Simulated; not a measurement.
# Li on a two-dimensional sheet of WSe₂ of the 1H type: a line through a two-coordinate scan, part 2 of 2

One line of a two-coordinate grid on Li on a two-dimensional sheet of WSe₂ of the 1H type (3 atoms of substrate and one adsorbate in a 1 × 1 cell): position of Li4 along the long diagonal of the hexagonal surface cell, from above Se2 is varied, at height of Li4 above the plane of Se2 = 1.89 Å.

DFT PBE+D3(BJ), scalar-relativistic, plane waves, PAW.

## Step 9: Point (4.43 Å, 1.89 Å)

Input file input.yaml:

```yaml
crystal:
  lattice:
    - [3.2857527971, 0.0, 0.0]
    - [-1.6428763986, 2.8455453929, 0.0]
    - [0.0, 0.0, 20.3687094464]
  atoms:
    - { symbol: W, position: [0.0, 0.0, 0.2790728955] }
    - { symbol: Se, position: [0.3333333333, 0.6666666667, 0.3617661426] }
    - { symbol: Se, position: [0.3333333333, 0.6666666667, 0.1963796484] }
    - { symbol: Li, position: [1.1111111111, -0.1111111111, 0.4545555265], spin: 1.0 }
basis:
  ecutwfc: 420
kpoints:
  mp_grid: { grid: [9, 9, 1] }
hamiltonian:
  xc: pbe
  pseudopotentials: { kind: paw, paw: { folder: soft_1 } }
  dispersion: d3bj
scf:
  occupations: { method: gaussian, width: 0.05 }
output:
  forces: true
  eigenvalues: true
  populations: true
magnetization:
  spin_polarized: true
efield:
  axis: 3
  dipole_correction: true
  ramp_width: 0.04
```

The run is started by

```
$ dft run input.yaml --threads 2 --pin off --max-ram 6144MiB --backend cpu --events-out ev --progress --plain --runs-dir out
```

The log of the run (excerpt; [...] marks lines left out):

```text
[...]
WARN: the starting moments were not kept: the SCF closed with an absolute magnetisation of 9.0e-5 μB, where they sum to 1 μB in size (1 site). That is at most 0.1 of that sum. Measured as dr2_m measures the in/out step, that magnetisation stands 5.2e-10 eV from none, at or under the [...]
SCF converged after 17 iterations
Magnetization: 0.0001 μB (24.5000 up, 24.5000 down)
Absolute magnetization: 0.0001 μB (∫|ρ↑−ρ↓|, with the PAW one-centre terms)
Spin contamination: 0.0000 ħ² per cell (⟨S²⟩ above its minimum at these occupations)
Per-site moments (μB) at R_I (Å): [(1.3929978086025385e-5, 1.0464641799663583), (-4.205247093296218e-8, 0.9380664311712826), (-1.3097143216629199e-6, 1.0464641799663583), (8.42998314526088e-6, 0.9380664311712826)]
Free energy (F): -21531.266549 eV
[...]
E sigma→0 (E₀):  -21531.265542 eV
Entropy (-TS):   -0.002014 eV (-0.503 meV/atom)
Fermi energy:    2.359908 eV
Dipole field:    D = 0.004661 V/Å  (p = 0.004905 e·Å, saw-weighted, corrected)
Work function:   Φ+ = 3.8046 eV   Φ− = 3.8995 eV
Levels:          The Fermi level and band energies are counted from a zero that moves with the ramp; work functions are not
[...]
--- Forces (eV/Å), atoms counted from 1 ---
  atom   1  W     -0.12163476     0.07022586    -0.67028334
  atom   2  Se     0.53622432    -0.30958926     0.12140191
  atom   3  Se     0.02389131    -0.01379365    -0.11747101
  atom   4  Li    -0.43848027     0.25315670     0.66634445
[...]
--- Band table (eV; the first three rows and the last of 50) ---
[...]
--- Löwdin populations: 4 sites ---
  site symbol       q [e]    m [muB]
     0      W     13.6794     0.0000
     1     Se     16.3299     0.0000
     2     Se     16.0571    -0.0000
     3     Li      2.6398     0.0001
  spilling = 0.005995 (of n_electrons = 49.000000)
```

It took 27 s on 2 threads of AMD EPYC 7R43 (Zen 3), shared host; peak memory 0.6 GiB.

This gives work function 3.80 eV (top face), 3.90 eV (bottom face).

## Step 10: Point (5.06 Å, 1.89 Å)

Edit input.yaml of step 9 so:

```diff
@@ -9,3 +9,3 @@
     - { symbol: Se, position: [0.3333333333, 0.6666666667, 0.1963796484] }
-    - { symbol: Li, position: [1.1111111111, -0.1111111111, 0.4545555265], spin: 1.0 }
+    - { symbol: Li, position: [1.2222222222, -0.2222222222, 0.4545555265], spin: 1.0 }
 basis:
```

The run is started by

```
$ dft run input.yaml --threads 2 --pin off --max-ram 6144MiB --backend cpu --events-out ev --progress --plain --runs-dir out
```

The log of the run (excerpt; [...] marks lines left out):

```text
[...]
WARN: the starting moments were not kept: the SCF closed with an absolute magnetisation of 7.8e-5 μB, where they sum to 1 μB in size (1 site). That is at most 0.1 of that sum. Measured as dr2_m measures the in/out step, that magnetisation stands 4.1e-10 eV from none, at or under the [...]
SCF converged after 20 iterations
Magnetization: 0.0001 μB (24.5000 up, 24.5000 down)
Absolute magnetization: 0.0001 μB (∫|ρ↑−ρ↓|, with the PAW one-centre terms)
Spin contamination: 0.0000 ħ² per cell (⟨S²⟩ above its minimum at these occupations)
Per-site moments (μB) at R_I (Å): [(1.5062075019961647e-5, 1.0464641799663583), (-1.4203744157498158e-7, 0.822103103612699), (4.038511054596234e-8, 1.0464641799663583), (4.643543980925906e-6, 0.822103103612699)]
Free energy (F): -21530.737396 eV
[...]
E sigma→0 (E₀):  -21530.736187 eV
Entropy (-TS):   -0.002418 eV (-0.605 meV/atom)
Fermi energy:    2.263347 eV
Dipole field:    D = 0.003987 V/Å  (p = 0.004196 e·Å, saw-weighted, corrected)
Work function:   Φ+ = 3.8617 eV   Φ− = 3.9429 eV
Levels:          The Fermi level and band energies are counted from a zero that moves with the ramp; work functions are not
[...]
--- Forces (eV/Å), atoms counted from 1 ---
  atom   1  W     -0.13140124     0.07586454    -0.69632221
  atom   2  Se     1.02343686    -0.59088155    -2.31904035
  atom   3  Se     0.01399865    -0.00808213    -0.05405922
  atom   4  Li    -0.90603473     0.52309940     3.06941684
[...]
--- Band table (eV; the first three rows and the last of 50) ---
[...]
--- Löwdin populations: 4 sites ---
  site symbol       q [e]    m [muB]
     0      W     13.6766     0.0000
     1     Se     16.3253     0.0000
     2     Se     16.0594     0.0000
     3     Li      2.6469     0.0000
  spilling = 0.005956 (of n_electrons = 49.000000)
```

It took 25 s on 2 threads of AMD EPYC 7R43 (Zen 3), shared host; peak memory 0.61 GiB.

This gives work function 3.86 eV (top face), 3.94 eV (bottom face).

## Step 11: The line in numbers

This closing draws on all 2 parts.

| position of Li4 along the long diagonal of the hexagonal surface cell, from above Se2 (Å) | step | energy (meV) | slope (meV per Å) | work function of the top face (eV) | dipole moment (e·Å) |
| --- | --- | --- | --- | --- | --- |
| 0.00 | 3 | 1091 | 0 | 3.922 | 0.003 |
| 0.63 | 4 | 670 | −1012 | 3.862 | 0.004 |
| 1.26 | 5 | 187 | −406 | 3.867 | 0.004 |
| 1.90 | – | 94 | 0 | 3.927 | 0.003 |
| 2.53 | 6 | 102 | −19 | 3.842 | 0.005 |
| 3.16 | 7 | 54 | −120 | 3.787 | 0.005 |
| 3.79 | 8 | 0 | 0 | 3.768 | 0.004 |
| 4.43 | 9 | 136 | 506 | 3.805 | 0.005 |
| 5.06 | 10 | 665 | 1046 | 3.862 | 0.004 |

Energies count from the lowest point of the line. Rows without a step come from runs not printed here or follow by symmetry. Slopes come from the forces (and the stress, where the cell changes), not from differences of energies.

The lowest point computed on the line is at 3.79 Å. The line crosses 2 dips; the next, at 1.90 Å, lies 94 meV higher. Energies and slopes round the minimum, fitted together, put the minimum at 3.794 Å, with a curvature of about 460 meV per Å². The highest point computed, at 0.00 Å, lies 1091 meV above the lowest. This is one cut through a surface in two coordinates; it holds the lowest point sampled, which need not be a minimum. The host is rigid and the atom is kept to this plane, so wells and barriers of the map are not those of diffusion. The runs treat W without spin-orbit coupling.
